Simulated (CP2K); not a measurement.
# CH5BN2 (SMILES B1NCN1): levels of theory compared

We compute a comparison of 3 runs (PM3, PM6, GFN1-xTB) of CH5BN2. 

Program for the calculation: CP2K 2026.2.

1 further run of the same task is left out (it didn't finish). Runs told in other sessions of the task aren't counted.

## (1) Starting point

CH5BN2 has 9 atoms, charge 0, and is taken as a singlet. SMILES: `B1NCN1`. The C3–H7 distance was set to 1.974 Å, away from the relaxed value. At this shape a bond of the SMILES string is far longer than usual.

Bond lengths: B1–N2 1.430 Å, N2–C3 1.458 Å, B1–N4 1.430 Å, C3–N4 1.458 Å, B1–H5 1.191 Å, N2–H6 1.003 Å, C3–H8 1.097 Å, N4–H9 1.003 Å. Some angles: B1–N2–C3 88.7°, N2–B1–N4 92.5°, N2–C3–N4 90.2°, B1–N4–C3 88.7°, B1–N2–H6 135.4°, C3–N2–H6 124.3°, N2–B1–H5 133.7°, N4–B1–H5 133.8°, N2–C3–H8 114.4°, N4–C3–H8 113.7°.

## (2) The energy at PM3 (run 1)

The input, molecule.xyz:

```xyz
9

B     -0.530020     1.707544    -0.072927
N      0.771980     1.153844    -0.279627
C      0.438180     0.101344     0.673273
N     -0.883420     0.687544     0.864773
H     -1.101520     2.655644    -0.513327
H      1.694580     1.525744    -0.410227
H      0.420000    -1.707100    -0.117100
H      1.054980     0.099644     1.579873
H     -1.711720     0.159344     1.068273
```

The input, mol.inp:

```
&GLOBAL
   PROJECT_NAME mol
   RUN_TYPE ENERGY
   PRINT_LEVEL MEDIUM
&END GLOBAL

&FORCE_EVAL
   METHOD QUICKSTEP
   &DFT
      &QS
         METHOD PM3
         EPS_DEFAULT 1.0E-10
         &SE
            &COULOMB
               CUTOFF [angstrom] 50
               RC_RANGE [angstrom] 0
            &END COULOMB
            &EXCHANGE
               CUTOFF [angstrom] 50
               RC_RANGE [angstrom] 0
            &END EXCHANGE
         &END SE
      &END QS
      &POISSON
         PERIODIC NONE
         POISSON_SOLVER ANALYTIC
      &END POISSON
      &SCF
         SCF_GUESS ATOMIC
         EPS_SCF 1.0E-06
         MAX_SCF 30
         &OT
            MINIMIZER CG
            PRECONDITIONER FULL_SINGLE_INVERSE
         &END OT
         &OUTER_SCF
            EPS_SCF 1.0E-06
            MAX_SCF 8
         &END OUTER_SCF
      &END SCF
      &PRINT
         &MOMENTS
            PERIODIC F
            REFERENCE COM
            MAX_MOMENT 1
         &END MOMENTS
         &MO_CUBES
            NLUMO 3
            NHOMO -1
            WRITE_CUBE F
         &END MO_CUBES
         &HIRSHFELD OFF
         &END HIRSHFELD
      &END PRINT
   &END DFT
   &SUBSYS
      &CELL
         ABC 13.4 14.4 12.1
         PERIODIC NONE
      &END CELL
      &TOPOLOGY
         COORD_FILE_NAME molecule.xyz
         COORD_FILE_FORMAT XYZ
         &CENTER_COORDINATES
         &END CENTER_COORDINATES
      &END TOPOLOGY
   &END SUBSYS
&END FORCE_EVAL
```

Launch:

```sh
$ OMP_NUM_THREADS=1 cp2k.psmp -i mol.inp > mol.out 2>&1
```

Log:

```text
CP2K| version string:                                       CP2K version 2026.2
[...]
 GLOBAL| Method name                                                        CP2K
[...]
 GLOBAL| Run type                                                         ENERGY
[...]
                             - Atoms:                                          9
[...]
                             - Spherical basis functions:                     21
[...]
 Number of electrons:                                                         22
[...]
     1 OT CG       0.80E-01    0.0     0.31692721       -17.2203550292 -1.72E+01
[...]
    10 OT CG       0.27E+00    0.0     0.00000093       -21.1257654560 -1.12E-10
  *** SCF run converged in    10 steps ***
  Core-core repulsion energy [eV]:                           1330.79594496586105
  Core Hamiltonian energy [eV]:                              -889.32087306365520
  Two-electron integral energy [eV]:                        -2032.67276997994054
  Electronic energy [eV]:                                   -1905.65725805362558
  Total energy [eV]:                                         -574.86131308776453
  Atomic reference energy [eV]:                               578.32597434738591
  Heat of formation [kcal/mol]:                                79.89699302905046
[...]
 SE_DIPOLE| Moment [Debye]         -0.62297173       0.34554194      -0.73845873
 SE_DIPOLE| Derivative [a.u.]       0.00000000       0.00000000       0.00000000
 *** WARNING in qs_scf_post_se.F:140 :: Printing of MO cube files not ***
 *** implemented for Semi-Empirical method.                           ***
 ENERGY| Total FORCE_EVAL ( QS ) energy [hartree]            -21.125765456035701
[...]
```

Run time: 0.66 s. Hardware: 1 thread of Arm Neoverse V1, shared host.

## (3) The energy at PM6 (run 2)

The input, molecule.inp:

```
&FORCE_EVAL
  METHOD QUICKSTEP
  &DFT
    &QS
      METHOD PM6
      EPS_DEFAULT 1.0E-10
      &SE
        &COULOMB
          CUTOFF [angstrom] 50
          RC_RANGE [angstrom] 0
        &END COULOMB
        &EXCHANGE
          CUTOFF [angstrom] 50
          RC_RANGE [angstrom] 0
        &END EXCHANGE
      &END SE
    &END QS
    &POISSON
      PERIODIC NONE
      POISSON_SOLVER ANALYTIC
    &END POISSON
    &SCF
      SCF_GUESS ATOMIC
      EPS_SCF 1.0E-06
      MAX_SCF 30
      &OT
        MINIMIZER DIIS
        PRECONDITIONER FULL_ALL
      &END OT
      &OUTER_SCF
        EPS_SCF 1.0E-06
        MAX_SCF 5
      &END OUTER_SCF
    &END SCF
    &PRINT
      &MOMENTS
        PERIODIC F
        REFERENCE COM
        MAX_MOMENT 1
      &END MOMENTS
      &MO_CUBES
        NLUMO 3
        NHOMO -1
        WRITE_CUBE F
      &END MO_CUBES
      &HIRSHFELD OFF
      &END HIRSHFELD
    &END PRINT
  &END DFT
  &SUBSYS
    &CELL
      ABC 11.4 12.4 10.1
      PERIODIC NONE
    &END CELL
    &COORD
      B     -0.530020     1.707544    -0.072927
      N      0.771980     1.153844    -0.279627
      C      0.438180     0.101344     0.673273
      N     -0.883420     0.687544     0.864773
      H     -1.101520     2.655644    -0.513327
      H      1.694580     1.525744    -0.410227
      H      0.420000    -1.707100    -0.117100
      H      1.054980     0.099644     1.579873
      H     -1.711720     0.159344     1.068273
    &END COORD
    &TOPOLOGY
      &CENTER_COORDINATES
      &END CENTER_COORDINATES
    &END TOPOLOGY
  &END SUBSYS
&END FORCE_EVAL

&GLOBAL
  PROJECT molecule
  RUN_TYPE ENERGY
  PRINT_LEVEL MEDIUM
&END GLOBAL
```

Launch:

```sh
$ OMP_NUM_THREADS=1 cp2k.psmp -i molecule.inp -o molecule.out
```

Log:

```text
CP2K| version string:                                       CP2K version 2026.2
[...]
 GLOBAL| Method name                                                        CP2K
[...]
 GLOBAL| Run type                                                         ENERGY
[...]
                             - Atoms:                                          9
[...]
                             - Spherical basis functions:                     21
[...]
 Number of electrons:                                                         22
[...]
     1 OT DIIS     0.15E+00    0.0     0.40104135       -17.6990213401 -1.77E+01
[...]
     6 OT DIIS     0.15E+00    0.0     0.00000085       -22.0992535052 -6.15E-10
  *** SCF run converged in     6 steps ***
  Core-core repulsion energy [eV]:                           1349.85123654885251
  Core Hamiltonian energy [eV]:                              -956.15485794725964
  Two-electron integral energy [eV]:                        -1990.09529734950775
  Electronic energy [eV]:                                   -1951.20250662201352
  Total energy [eV]:                                         -601.35127007316100
  Atomic reference energy [eV]:                               605.26801134738616
  Heat of formation [kcal/mol]:                                90.32220665565401
[...]
 SE_DIPOLE| Moment [Debye]         -0.75317852       1.65513481      -0.42390673
 SE_DIPOLE| Derivative [a.u.]       0.00000000       0.00000000       0.00000000
 *** WARNING in qs_scf_post_se.F:140 :: Printing of MO cube files not ***
 *** implemented for Semi-Empirical method.                           ***
 ENERGY| Total FORCE_EVAL ( QS ) energy [hartree]            -22.099253505193261
[...]
```

Run time: 0.54 s. Hardware: 1 thread of Arm Neoverse V1, shared host.

## (4) A single-point energy at GFN1-xTB (run 3)

The input, calc.inp:

```
&FORCE_EVAL
   METHOD QUICKSTEP
   &DFT
      CHARGE 0
      MULTIPLICITY 1
      &QS
         METHOD XTB
         EPS_DEFAULT 1.0E-10
         &XTB
            GFN_TYPE 1
            CHECK_ATOMIC_CHARGES F
         &END XTB
      &END QS
      &POISSON
         PERIODIC NONE
         POISSON_SOLVER ANALYTIC
      &END POISSON
      &SCF
         SCF_GUESS ATOMIC
         EPS_SCF 1.0E-06
         MAX_SCF 100
         ADDED_MOS 8
         &DIAGONALIZATION
            ALGORITHM STANDARD
         &END DIAGONALIZATION
         &MIXING
            METHOD BROYDEN_MIXING
            ALPHA 0.3
            NBUFFER 8
         &END MIXING
      &END SCF
      &PRINT
         &MOMENTS
            PERIODIC F
            REFERENCE COM
            MAX_MOMENT 1
         &END MOMENTS
         &MO ON
            ENERGIES T
            OCCUPATION_NUMBERS T
            NDIGITS 6
            &EACH
               QS_SCF 0
            &END EACH
            ADD_LAST NUMERIC
         &END MO
         &HIRSHFELD OFF
         &END HIRSHFELD
      &END PRINT
   &END DFT
   &SUBSYS
      &CELL
         ABC [angstrom] 19.4 20.4 18.1
         PERIODIC NONE
      &END CELL
      &COORD
         UNIT bohr
         B     -1.0015926     3.2267905    -0.1378121
         N      1.4588308     2.1804492    -0.5284184
         C      0.8280402     0.1915124     1.2723016
         N     -1.6694219     1.2992699     1.6341841
         H     -2.0815711     5.0184398    -0.9700474
         H      3.2022921     2.8832383    -0.7752167
         H      0.7936850    -3.2259515    -0.2212869
         H      1.9936233     0.1882999     2.9855273
         H     -3.2346820     0.3011165     2.0187434
      &END COORD
      &TOPOLOGY
         &CENTER_COORDINATES
         &END CENTER_COORDINATES
      &END TOPOLOGY
   &END SUBSYS
&END FORCE_EVAL
&GLOBAL
   PROJECT_NAME calc
   RUN_TYPE ENERGY
   PRINT_LEVEL MEDIUM
&END GLOBAL
```

Launch:

```sh
$ OMP_NUM_THREADS=1 cp2k.psmp -i calc.inp > calc.out 2>&1
```

Log:

```text
CP2K| version string:                                       CP2K version 2026.2
[...]
 GLOBAL| Method name                                                        CP2K
[...]
 GLOBAL| Run type                                                         ENERGY
[...]
                             - Atoms:                                          9
[...]
                             - Spherical basis functions:                     26
[...]
 Number of electrons:                                                         22
[...]
     1 NoMix/Diag. 0.30E+00    0.0     1.02298501       -12.3941216407 -1.24E+01
[...]
    27 Broy./Diag. 0.30E+00    0.0     0.00000006       -12.4966868682 -5.20E-07
  *** SCF run converged in    27 steps ***
[...]
 TB_DIPOLE| Moment [Debye]          0.14036555       0.69954741       0.50424181
 TB_DIPOLE| Derivative [a.u.]       0.00000000       0.00000000       0.00000000
[...]
 ENERGY| Total FORCE_EVAL ( QS ) energy [hartree]            -12.496686868178298
[...]
```

Run time: 0.36 s. Hardware: 1 thread of Arm Neoverse V1, shared host.

## (5) The series

```tsv
run	level	cell	vacuum round the molecule	energy (Eh)	dipole moment (D)	heat of formation (kcal/mol)	wall time
1	PM3	(13.4, 14.4, 12.1)	5	-21.125765	1.03	79.9	0.66 s
2	PM6	(11.4, 12.4, 10.1)	4	-22.099254	1.87	90.3	0.54 s
3	GFN1-xTB	(19.4, 20.4, 18.1)	8	-12.496687	0.87	–	0.36 s
```

## (6) What came out

| quantity | value |
| --- | --- |
| run 3: total energy | -12.49669 Eh |
| run 3: dipole moment (from atomic charges alone) | 0.87 D |
| run 3: HOMO energy | -10.91 eV |
| run 3: LUMO energy | -7.90 eV |
| run 3: HOMO–LUMO gap | 3.01 eV |
| run 3: dispersion energy | -6.22 kJ/mol |

**Reading.** The dipole moment (its size) runs from 0.87 D (GFN1-xTB) to 1.87 D (PM6). Some of these are taken from atomic charges alone. In all runs a closed-shell determinant meets a far-stretched bond; if it breaks into open shells, such a determinant describes it badly, and no broken-symmetry solution was shown. Force-field and semi-empirical energies have zeros of their own, so their totals don't compare. All runs together took 1.6 s, the longest 0.66 s.
